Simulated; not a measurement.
**HF/6-31G(d) (spherical functions) run of C2F6 (hexafluoroethane)**

What is the electronic atomisation energy of C2F6 (hexafluoroethane) at HF/6-31G* (spherical functions)? 

The results are computed with an electronic-structure code.

48 further runs of the same task are left out: 10 that didn't finish, 38 set aside as unsound or not needed. Runs told in other sessions of the task aren't counted.

### 1 The molecule

C2F6: 8 atoms, total charge 0, spin state singlet. As SMILES, `FC(F)(F)C(F)(F)F`. Geometry: relaxed at PBE0-D4/def2-TZVP.

Bond lengths: F1–C2 1.325 Å, C2–F3 1.325 Å, C2–F4 1.325 Å, C2–C5 1.549 Å, C5–F6 1.325 Å, C5–F7 1.325 Å, C5–F8 1.325 Å. Some angles: F1–C2–F3 109.1°, F1–C2–F4 109.1°, F1–C2–C5 109.8°, F3–C2–F4 109.1°, F3–C2–C5 109.8°, F4–C2–C5 109.8°, C2–C5–F6 109.8°, C2–C5–F7 109.8°, C2–C5–F8 109.8°, F6–C5–F7 109.1°.

### 2 A single-point energy at HF/6-31G(d) (spherical functions)

The input, in.yaml:

```yaml
crystal:
  periodic: [false, false, false]
  atoms:
    - {symbol: F, position_ang: [1.065570, -0.767260, 1.152000]}
    - {symbol: C, position_ang: [0.662650, -0.397300, -0.054910]}
    - {symbol: F, position_ang: [1.596070, 0.361280, -0.610920]}
    - {symbol: F, position_ang: [0.478560, -1.476610, -0.801220]}
    - {symbol: C, position_ang: [-0.662670, 0.397270, 0.054890]}
    - {symbol: F, position_ang: [-0.477000, 1.479670, 0.796360]}
    - {symbol: F, position_ang: [-1.068680, 0.762200, -1.152500]}
    - {symbol: F, position_ang: [-1.594500, -0.359250, 0.616310]}
basis:
  gaussian:
    orbitals: 6-31G_st_-spherical.json
hamiltonian:
  xc: hf
accuracy: high
output:
  orbitals: {seedname: orbitals}
```

The basis set 6-31G* is read from a file made from the Basis Set Exchange's data (not shown).

The run is started by

```
$ dft run in.yaml --threads 1 --pin off --max-ram 3480MiB --events-out events.jsonl --progress --plain --runs-dir runs
```

Log:

```text
Warning: RAYON_NUM_THREADS=1 ignored (pool sized by the plan → 1); use --threads N
Functional definition: HF
  name "HF"
  exchange = exact_x
  correlation = 0
2589 factors; integrals over basis functions are off by at most 3.2e-9 eV
mean field evaluation 1: about -18289.8950 eV, gradient 5.9e1 eV
mean field evaluation 2: about -18289.9882 eV, gradient 5.9e1 eV
mean field evaluation 4: about -18296.2404 eV, gradient 4.0e0 eV
mean field evaluation 8: about -18296.2974 eV, gradient 2.2e-1 eV
mean field evaluation 16: about -18296.2977 eV, gradient 1.7e-8 eV
mean field -18296.29766282 eV, -672.3765374328 hartree, gradient 1.7e-8 eV, S^2 0.000000; 0 other end points of the search recorded, 0 dependent functions left out
reference -18296.29766282 eV, -672.3765374328 hartree; 33, 33 occupied and 79, 79 virtual orbitals, 2589 factors
Total energy: -18296.29766282 eV, -672.3765374328 hartree
```

Wall time 6.3 s (1 thread of Arm Neoverse V1, shared host); peak memory 0.42 GiB.

### 3 The C atom at the same level

The input, input.yaml:

```yaml
basis:
  gaussian:
    orbitals: 6-31G_st_-spherical.json
crystal:
  periodic: [false, false, false]
  atoms:
    - {symbol: C, position_ang: [0.000000, 0.000000, 0.000000]}
magnetization:
  spin_polarized: true
  initial_magnetization: 2
hamiltonian:
  xc: hf
accuracy: high
```

The basis set 6-31G* is read from a file made from the Basis Set Exchange's data (not shown).

Run the same way, it converges to -37.68058 Eh (log not shown).

### 4 The F atom, same level

The input, input.yaml:

```yaml
crystal:
  periodic: [false, false, false]
  atoms:
    - {symbol: F, position_ang: [0.000000, 0.000000, 0.000000]}
basis:
  gaussian:
    orbitals: 6-31G_st_-spherical.json
magnetization:
  spin_polarized: true
  initial_magnetization: 1
hamiltonian:
  xc: hf
accuracy: high
```

The basis set 6-31G* is read from a file made from the Basis Set Exchange's data (not shown).

Run the same way, it converges to -99.36341 Eh (log not shown).

### 5 Results

Level: HF/6-31G* (spherical functions).

```
                     quantity          value
       molecule: total energy  -672.37654 Eh
        molecule: HOMO energy      -15.91 eV
        molecule: LUMO energy        7.97 eV
      molecule: HOMO–LUMO gap       23.89 eV
         C atom: total energy   -37.68058 Eh
                 C atom: ⟨S²⟩          2.005
         F atom: total energy   -99.36341 Eh
                 F atom: ⟨S²⟩          0.753
electronic atomisation energy      22.719 eV
```

What this shows: Taking the molecule apart into free atoms costs 22.72 eV (524 kcal/mol), before zero-point energy and without spin-orbit coupling. Hartree–Fock lacks the correlation of the bonding pairs, which as a rule makes this value much too low; in minimal bases other errors can mask that.
